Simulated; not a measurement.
# Pd (Pd (110), 4 layers): a single-point run

Aim: a sound single-point run of Pd (Pd (110), 4 layers). The structure is shown as the input types it.

Method: DFT, PBE, all-electron PAW with datasets made for the crystal, scalar-relativistic.

### 1 Starting point

It takes space group Pmmn (No. 59, orthorhombic). Conventional cell: a = 2.790 Å, b = 3.946 Å, c = 20.186 Å, α = 90.00°, β = 90.00°, γ = 90.00°. Around Pd (site symmetry mm2) lie 7 Pd at 2.73 to 2.79 Å. Pd (site symmetry mm2) has 11 Pd at 2.73 to 2.84 Å as nearest neighbours.

Coordinates:

```
Pd
1.0
     2.79032    0.00000    0.00000
     0.00000    3.94610    0.00000
     0.00000    0.00000   20.18550
Pd
4
Direct
  0.25000 0.25000 0.40031
  0.75000 0.75000 0.46307
  0.25000 0.25000 0.53693
  0.75000 0.75000 0.59969
```

### 2 The run

Input file input.yaml:

```yaml
crystal:
  lattice:
    - [2.7903171796, 0.0, 0.0]
    - [0.0, 3.9461043987, 0.0]
    - [0.0, 0.0, 20.1855]
  atoms:
    - { symbol: Pd, position: [0.25, 0.25, 0.4003092885] }
    - { symbol: Pd, position: [0.75, 0.75, 0.4630716297] }
    - { symbol: Pd, position: [0.25, 0.25, 0.5369283413] }
    - { symbol: Pd, position: [0.75, 0.75, 0.5996907401] }
kpoints:
  mp_grid: { grid: [0, 8, 1] }
scf:
  occupations: { method: fermi_dirac, width: 0.1 }
  max_iter: 80
hamiltonian:
  xc: pbe
  pseudopotentials: { kind: all_electron, datasets: crystal }
output:
  forces: true
  stress: true
  eigenvalues: true
efield:
  axis: 3
  amplitude: 0
  dipole_correction: true
```

Command:

```
$ dft run input.yaml --threads 1 --pin off --max-ram 3584MiB --backend cpu --events-out ev --progress --plain --runs-dir out
```

Q: Will this input give a usable result? If not, why, and what should change?

Nothing was computed: the input was turned down at the start. It says: «invalid value for `kpoints.mp_grid.grid`: each dimension must be in 1..=255»

In the input, kpoints.mp_grid.grid is [0, 8, 1]. The k-point mesh is ill-defined.

What to do: set kpoints.mp_grid.grid to [12, 8, 1].
